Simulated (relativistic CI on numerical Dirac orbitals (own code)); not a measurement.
# Mt³⁺: one ion under different settings

Aim: see what numerical and physical settings do to the SCF, the total energy and the lowest levels of Mt³⁺.

Program: relativistic CI on numerical Dirac orbitals (own code) version 3. Level of theory: Dirac-Coulomb-Breit CI, KLI orbitals optimised for each configuration, model QED (radiative potential, 1s self-energy scaled to tabulated hydrogen-like ionisation energies), numerical settings as typed. These are calculated values, not measurements, unless marked.

### 1 The system

```
ion            : Mt³⁺ (Mt IV)
nuclear charge : 109
electrons      : 106
isotope        : A = 277
```

### 2 Usual settings

Settings, as recorded:

```ini
atom Mt  Z=109  charge=3  electrons=106
nucleus A=277  rms_radius_fm=6.0196
hamiltonian dirac-coulomb  breit=on  qed=on  c_scale=1
orbitals kli  potential=per-configuration
slater_scale 1
correlation none
mixing on
grid step=0.0125 r_max=80.9
scf mixing=0.4 start=green max_iterations=150 tolerance=2e-08 node_fill=0.05
configurations
  [Rn] 5f14 6d5 7s
  [Rn] 5f14 6d6
  [Rn] 5f14 6d4 7s2
end
```

Command:

```console
python run_levels.py task.json out
```

One command runs all members of the session, one after another, from task.json.

Main fields of the result record, rounded:

```text
{
  "status": "converged",
  "levels [i, E_cm, J2, conf, term, w_term, w_jj]": [
    [0, 0, 6, "6d5 7s", "7S", 0.7506, 0.4125],
    [1, 12440.032, 0, "6d4 7s2", "3P", 0.1864, 0.382],
    [2, 12889.566, 8, "6d6", "5D", 0.5937, 0.6106],
    [3, 13078.225, 4, "6d6", "5D", 0.1992, 0.3863],
    [4, 17077.207, 6, "6d6", "5D", 0.2771, 0.2791],
    [5, 18382.374, 2, "6d6", "5D", 0.3274, 0.3955],
    [6, 23311.581, 4, "6d5 7s", "5G", 0.2473, 0.3446],
    [7, 24015.853, 6, "6d6", "5D", 0.2402, 0.3051],
    [8, 25681.905, 8, "6d5 7s", "5D", 0.1613, 0.4472],
    [9, 27827.602, 4, "6d5 7s", "5D", 0.2437, 0.3274],
    [10, 30262.087, 0, "6d6", "1S", 0.2342, 0.3568],
    [11, 31033.591, 2, "6d5 7s", "3D", 0.3391, 0.2808],
    [12, 31702.708, 10, "6d5 7s", "5G", 0.4551, 0.581],
    [13, 31907.95, 4, "6d5 7s", "5G", 0.3098, 0.611],
    "... 16 more rows left out ..."
  ],
  "total_energy [Ha]": -43800.967016,
  "n_levels_all": 142,
  "overlap": 2.89646e-11,
  "scf_iterations": [16, 13, 13],
  "orbital_energies [Ha]": {"1s": -6527.71, "2s": -1309.14, "2p1/2": -1273.79, "2p3/2": -933.067, "3s": -348.821, "3p1/2": -331.661, "3p3/2": -249.857, "3d3/2": -222.975, "3d5/2": -208.515, "4s": -98.9474, "4p1/2": -90.6334, "4p3/2": -67.5643, "4d3/2": -54.6181, "4d5/2": -50.7775, "4f5/2": -33.7851, "4f7/2": -32.6699, "5s": -25.7069, "5p1/2": -22.0652, "5p3/2": -15.6865, "5d3/2": -10.3795, "5d5/2": -9.46432, "5f5/2": -3.31237, "5f7/2": -3.13433, "6s": -5.47275, "6p1/2": -4.22156, "6p3/2": -2.97614, "6d3/2": -1.56959, "6d5/2": -1.46792, "7s": -1.4714},
  "configurations [conf, odd, states, E_av_Ha, breit_Ha, qed_Ha]": [
    ["6d5 7s", 0, 504, -43923.5454, 71.48, 51.39],
    ["6d6", 0, 210, -43923.5793, 71.48, 51.39],
    ["6d4 7s2", 0, 210, -43923.46348, 71.48, 51.39]
  ],
  "scf_steps of the first configuration [iteration, E_Ha, residual, outer_eigenvalue_Ha]": [
    [1, -43836.76938, 3.53, -2.498],
    [2, -43914.8312, 1.53, -1.643],
    [3, -43922.49953, 0.503, -1.411],
    [4, -43923.31279, 0.282, -1.455],
    [5, -43923.53904, 0.089, -1.441],
    [6, -43923.54143, 0.0257, -1.417],
    [7, -43923.54306, 0.0121, -1.444],
    [8, -43923.54533, 0.0188, -1.513],
    [9, -43923.54534, 0.019, -1.514],
    [10, -43923.54582, 0.0181, -1.431],
    [11, -43923.54571, 0.0193, -1.429],
    [12, -43923.5454, 0.000293, -1.471],
    [13, -43923.5454, 2.62e-06, -1.471],
    [14, -43923.5454, 5.86e-07, -1.471],
    [15, -43923.5454, 5.65e-08, -1.471],
    [16, -43923.5454, 9.2e-09, -1.471]
  ]
}
```

Wall time 0.43 s (1 thread, shared host).

### 3 Slater scale 0.6, Breit term off

Changes to the settings of step 2:

```diff
@@ -2,5 +2,5 @@
 nucleus A=277  rms_radius_fm=6.0196
-hamiltonian dirac-coulomb  breit=on  qed=on  c_scale=1
+hamiltonian dirac-coulomb  breit=off  qed=on  c_scale=1
 orbitals kli  potential=per-configuration
-slater_scale 1
+slater_scale 0.6
 correlation none
```

From the record:

```text
{
  "status": "converged",
  "levels [i, E_cm, J2, conf, term, w_term]": [
    [0, 0, 6, "6d5 7s", "7S", 0.4039],
    [1, 4690.34, 4, "6d6", "3P", 0.1795],
    [2, 5377.6753, 8, "6d6", "5D", 0.4337],
    [3, 6573.287, 0, "6d4 7s2", "3P", 0.2395],
    [4, 12394.226, 4, "6d6", "3P", 0.2137],
    [5, 12690.92, 6, "6d5 7s", "7S", 0.3185],
    [6, 14898.948, 2, "6d6", "5D", 0.2823],
    [7, 17577.153, 8, "6d5 7s", "5D", 0.1801],
    "... 22 more rows left out ..."
  ],
  "total_energy [Ha]": -43872.375119,
  "n_levels_all": 142,
  "overlap": 2.89646e-11,
  "scf_iterations": [16, 13, 13],
  "orbital_energies [Ha]": {"1s": -6527.71, "2s": -1309.14, "2p1/2": -1273.79, "2p3/2": -933.067, "3s": -348.821, "3p1/2": -331.661, "3p3/2": -249.857, "3d3/2": -222.975, "3d5/2": -208.515, "4s": -98.9474, "4p1/2": -90.6334, "4p3/2": -67.5643, "4d3/2": -54.6181, "4d5/2": -50.7775, "4f5/2": -33.7851, "4f7/2": -32.6699, "5s": -25.7069, "5p1/2": -22.0652, "5p3/2": -15.6865, "5d3/2": -10.3795, "5d5/2": -9.46432, "5f5/2": -3.31237, "5f7/2": -3.13433, "6s": -5.47275, "6p1/2": -4.22156, "6p3/2": -2.97614, "6d3/2": -1.56959, "6d5/2": -1.46792, "7s": -1.4714},
  "configurations [conf, odd, states, E_av_Ha, breit_Ha, qed_Ha]": [
    ["6d5 7s", 0, 504, -43923.5454, 0, 51.39],
    ["6d6", 0, 210, -43923.5793, 0, 51.39],
    ["6d4 7s2", 0, 210, -43923.46348, 0, 51.39]
  ],
  "scf_steps of the first configuration [iteration, E_Ha, residual, outer_eigenvalue_Ha]": [
    [1, -43836.76938, 3.53, -2.498],
    [2, -43914.8312, 1.53, -1.643],
    [3, -43922.49953, 0.503, -1.411],
    [4, -43923.31279, 0.282, -1.455],
    [5, -43923.53904, 0.089, -1.441],
    [6, -43923.54143, 0.0257, -1.417],
    [7, -43923.54306, 0.0121, -1.444],
    [8, -43923.54533, 0.0188, -1.513],
    [9, -43923.54534, 0.019, -1.514],
    [10, -43923.54582, 0.0181, -1.431],
    [11, -43923.54571, 0.0193, -1.429],
    [12, -43923.5454, 0.000293, -1.471],
    [13, -43923.5454, 2.62e-06, -1.471],
    [14, -43923.5454, 5.86e-07, -1.471],
    [15, -43923.5454, 5.65e-08, -1.471],
    [16, -43923.5454, 9.2e-09, -1.471]
  ]
}
```

Run time: 0.41 s. Hardware: 1 thread, shared host.

### 4 Grid step 0.006, node fill 0.01

Settings, as recorded:

```ini
atom Mt  Z=109  charge=3  electrons=106
nucleus A=277  rms_radius_fm=6.0196
hamiltonian dirac-coulomb  breit=on  qed=on  c_scale=1
orbitals kli  potential=per-configuration
slater_scale 1
correlation none
mixing on
grid step=0.006 r_max=80.9
scf mixing=0.4 start=green max_iterations=150 tolerance=2e-08 node_fill=0.01
configurations
  [Rn] 5f14 6d5 7s
  [Rn] 5f14 6d6
  [Rn] 5f14 6d4 7s2
end
```

From the record:

```text
{
  "status": "converged",
  "levels [i, E_cm, J2, conf, term, w_term]": [
    [0, 0, 6, "6d5 7s", "7S", 0.7564],
    [1, 12586.126, 0, "6d4 7s2", "3P", 0.1837],
    [2, 12991.538, 8, "6d6", "5D", 0.597],
    [3, 13218.074, 4, "6d6", "5D", 0.2028],
    [4, 17096.22, 6, "6d6", "5D", 0.2836],
    [5, 18375.236, 2, "6d6", "5D", 0.3294],
    [6, 23385.22, 4, "6d5 7s", "5G", 0.2466],
    [7, 24051.21, 6, "6d6", "5D", 0.2348],
    "... 22 more rows left out ..."
  ],
  "total_energy [Ha]": -43800.945025,
  "n_levels_all": 142,
  "overlap": 1.88244e-11,
  "scf_iterations": [16, 13, 13],
  "orbital_energies [Ha]": {"1s": -6528.41, "2s": -1309.56, "2p1/2": -1274.26, "2p3/2": -933.459, "3s": -349.027, "3p1/2": -331.882, "3p3/2": -250.047, "3d3/2": -223.184, "3d5/2": -208.712, "4s": -99.0435, "4p1/2": -90.7351, "4p3/2": -67.6516, "4d3/2": -54.709, "4d5/2": -50.8639, "4f5/2": -33.8717, "4f7/2": -32.7544, "5s": -25.7411, "5p1/2": -22.1, "5p3/2": -15.7099, "5d3/2": -10.4022, "5d5/2": -9.48521, "5f5/2": -3.32908, "5f7/2": -3.15038, "6s": -5.48609, "6p1/2": -4.23395, "6p3/2": -2.98447, "6d3/2": -1.57544, "6d5/2": -1.4732, "7s": -1.47517},
  "configurations [conf, odd, states, E_av_Ha, breit_Ha, qed_Ha]": [
    ["6d5 7s", 0, 504, -43923.54969, 71.5, 51.4],
    ["6d6", 0, 210, -43923.58336, 71.5, 51.39],
    ["6d4 7s2", 0, 210, -43923.46792, 71.51, 51.4]
  ],
  "scf_steps of the first configuration [iteration, E_Ha, residual, outer_eigenvalue_Ha]": [
    [1, -43836.76978, 3.51, -2.498],
    [2, -43914.64135, 1.53, -1.646],
    [3, -43922.50177, 0.501, -1.413],
    [4, -43923.29579, 0.28, -1.458],
    [5, -43923.53368, 0.0878, -1.444],
    [6, -43923.54717, 0.0261, -1.42],
    [7, -43923.54856, 0.0107, -1.472],
    [8, -43923.54964, 0.0178, -1.515],
    [9, -43923.54959, 0.0149, -1.508],
    [10, -43923.54966, 0.000214, -1.476],
    [11, -43923.5497, 0.0026, -1.469],
    [12, -43923.54969, 0.000173, -1.475],
    [13, -43923.54969, 7.57e-07, -1.475],
    [14, -43923.54969, 2.42e-07, -1.475],
    [15, -43923.54969, 4.58e-08, -1.475],
    [16, -43923.54969, 1.4e-08, -1.475]
  ]
}
```

It took 0.87 s on 1 thread, shared host.

### 5 End of the grid 121.35, QED terms off

Settings, as recorded:

```ini
atom Mt  Z=109  charge=3  electrons=106
nucleus A=277  rms_radius_fm=6.0196
hamiltonian dirac-coulomb  breit=on  qed=off  c_scale=1
orbitals kli  potential=per-configuration
slater_scale 1
correlation none
mixing on
grid step=0.0125 r_max=121.35
scf mixing=0.4 start=green max_iterations=150 tolerance=2e-08 node_fill=0.05
configurations
  [Rn] 5f14 6d5 7s
  [Rn] 5f14 6d6
  [Rn] 5f14 6d4 7s2
end
```

From the record:

```text
{
  "status": "converged",
  "levels [i, E_cm, J2, conf, term, w_term]": [
    [0, 0, 6, "6d5 7s", "7S", 0.752],
    [1, 12433.822, 0, "6d4 7s2", "3P", 0.1948],
    [2, 13348.232, 4, "6d6", "5D", 0.1935],
    [3, 13365.006, 8, "6d6", "5D", 0.5917],
    [4, 17234.563, 6, "6d6", "5D", 0.2626],
    [5, 18505.395, 2, "6d6", "5D", 0.3166],
    [6, 23387.245, 4, "6d5 7s", "5G", 0.2457],
    [7, 24154.968, 6, "6d6", "5D", 0.2388],
    "... 22 more rows left out ..."
  ],
  "total_energy [Ha]": -43852.358904,
  "n_levels_all": 142,
  "overlap": 2.89662e-11,
  "scf_iterations": [16, 13, 13],
  "orbital_energies [Ha]": {"1s": -6527.71, "2s": -1309.14, "2p1/2": -1273.79, "2p3/2": -933.067, "3s": -348.821, "3p1/2": -331.661, "3p3/2": -249.857, "3d3/2": -222.975, "3d5/2": -208.515, "4s": -98.9474, "4p1/2": -90.6334, "4p3/2": -67.5643, "4d3/2": -54.6181, "4d5/2": -50.7775, "4f5/2": -33.7851, "4f7/2": -32.6699, "5s": -25.7069, "5p1/2": -22.0652, "5p3/2": -15.6865, "5d3/2": -10.3795, "5d5/2": -9.46432, "5f5/2": -3.31237, "5f7/2": -3.13433, "6s": -5.47275, "6p1/2": -4.22156, "6p3/2": -2.97614, "6d3/2": -1.56959, "6d5/2": -1.46792, "7s": -1.4714},
  "configurations [conf, odd, states, E_av_Ha, breit_Ha, qed_Ha]": [
    ["6d5 7s", 0, 504, -43923.5454, 71.48, 0],
    ["6d6", 0, 210, -43923.5793, 71.48, 0],
    ["6d4 7s2", 0, 210, -43923.46348, 71.48, 0]
  ],
  "scf_steps of the first configuration [iteration, E_Ha, residual, outer_eigenvalue_Ha]": [
    [1, -43836.76938, 3.53, -2.498],
    [2, -43914.8312, 1.53, -1.643],
    [3, -43922.49953, 0.503, -1.411],
    [4, -43923.31279, 0.282, -1.455],
    [5, -43923.53904, 0.089, -1.441],
    [6, -43923.54143, 0.0257, -1.417],
    [7, -43923.54306, 0.0121, -1.444],
    [8, -43923.54533, 0.0188, -1.513],
    [9, -43923.54534, 0.019, -1.514],
    [10, -43923.54582, 0.0181, -1.431],
    [11, -43923.54571, 0.0193, -1.429],
    [12, -43923.5454, 0.000293, -1.471],
    [13, -43923.5454, 2.62e-06, -1.471],
    [14, -43923.5454, 5.86e-07, -1.471],
    [15, -43923.5454, 5.65e-08, -1.471],
    [16, -43923.5454, 9.2e-09, -1.471]
  ]
}
```

It took 0.41 s on 1 thread, shared host.

### 6 QED terms off

Changes to the settings of step 5:

```diff
@@ -7,3 +7,3 @@
 mixing on
-grid step=0.0125 r_max=121.35
+grid step=0.0125 r_max=80.9
 scf mixing=0.4 start=green max_iterations=150 tolerance=2e-08 node_fill=0.05
```

From the record:

```text
{
  "status": "converged",
  "levels [i, E_cm, J2, conf, term, w_term]": [
    [0, 0, 6, "6d5 7s", "7S", 0.752],
    [1, 12433.822, 0, "6d4 7s2", "3P", 0.1948],
    [2, 13348.232, 4, "6d6", "5D", 0.1935],
    [3, 13365.006, 8, "6d6", "5D", 0.5917],
    [4, 17234.563, 6, "6d6", "5D", 0.2626],
    [5, 18505.395, 2, "6d6", "5D", 0.3166],
    [6, 23387.245, 4, "6d5 7s", "5G", 0.2457],
    [7, 24154.968, 6, "6d6", "5D", 0.2388],
    "... 22 more rows left out ..."
  ],
  "total_energy [Ha]": -43852.358904,
  "n_levels_all": 142,
  "overlap": 2.89646e-11,
  "scf_iterations": [16, 13, 13],
  "orbital_energies [Ha]": {"1s": -6527.71, "2s": -1309.14, "2p1/2": -1273.79, "2p3/2": -933.067, "3s": -348.821, "3p1/2": -331.661, "3p3/2": -249.857, "3d3/2": -222.975, "3d5/2": -208.515, "4s": -98.9474, "4p1/2": -90.6334, "4p3/2": -67.5643, "4d3/2": -54.6181, "4d5/2": -50.7775, "4f5/2": -33.7851, "4f7/2": -32.6699, "5s": -25.7069, "5p1/2": -22.0652, "5p3/2": -15.6865, "5d3/2": -10.3795, "5d5/2": -9.46432, "5f5/2": -3.31237, "5f7/2": -3.13433, "6s": -5.47275, "6p1/2": -4.22156, "6p3/2": -2.97614, "6d3/2": -1.56959, "6d5/2": -1.46792, "7s": -1.4714},
  "configurations [conf, odd, states, E_av_Ha, breit_Ha, qed_Ha]": [
    ["6d5 7s", 0, 504, -43923.5454, 71.48, 0],
    ["6d6", 0, 210, -43923.5793, 71.48, 0],
    ["6d4 7s2", 0, 210, -43923.46348, 71.48, 0]
  ],
  "scf_steps of the first configuration [iteration, E_Ha, residual, outer_eigenvalue_Ha]": [
    [1, -43836.76938, 3.53, -2.498],
    [2, -43914.8312, 1.53, -1.643],
    [3, -43922.49953, 0.503, -1.411],
    [4, -43923.31279, 0.282, -1.455],
    [5, -43923.53904, 0.089, -1.441],
    [6, -43923.54143, 0.0257, -1.417],
    [7, -43923.54306, 0.0121, -1.444],
    [8, -43923.54533, 0.0188, -1.513],
    [9, -43923.54534, 0.019, -1.514],
    [10, -43923.54582, 0.0181, -1.431],
    [11, -43923.54571, 0.0193, -1.429],
    [12, -43923.5454, 0.000293, -1.471],
    [13, -43923.5454, 2.62e-06, -1.471],
    [14, -43923.5454, 5.86e-07, -1.471],
    [15, -43923.5454, 5.65e-08, -1.471],
    [16, -43923.5454, 9.2e-09, -1.471]
  ]
}
```

It took 0.42 s on 1 thread, shared host.

### 7 Comparison

| setting | total energy less usual (Ha) | largest shift of a level among the lowest eight of both runs, same label and place (cm⁻¹) | SCF iterations | time | lowest level | kind of change |
| --- | --- | --- | --- | --- | --- | --- |
| usual | 0 | 0 | 42 | 0.43 s | 6d5 7s 7S3 | - |
| Slater scale 0.6, Breit term off | -71.4 | 7510 | 42 | 0.41 s | 6d5 7s [6d5/2 7s] J=3 | model term |
| grid step 0.006, node fill 0.01 | 0.022 | 146 | 42 | 0.87 s | 6d5 7s 7S3 | numerical |
| end of the grid 121.35, QED terms off | -51.4 | 475 | 42 | 0.41 s | 6d5 7s 7S3 | model term |
| QED terms off | -51.4 | 475 | 42 | 0.42 s | 6d5 7s 7S3 | model term |

### 8 Outcome

| quantity | value |
| --- | --- |
| lowest level, usual settings | 6d5 7s 7S3 |
| total energy | -43800.9670 Ha |
| first excitation | 12440.0 cm⁻¹ |

**Reading.** Among the runs whose levels can be followed, they move most under «Slater scale 0.6, Breit term off» (model term), by up to 7510 cm⁻¹. Only the listed configurations are in the model. Near neutrality, missing correlation can shift configurations against each other by thousands of cm⁻¹. The first configuration was taken from a lighter ion with as many electrons.
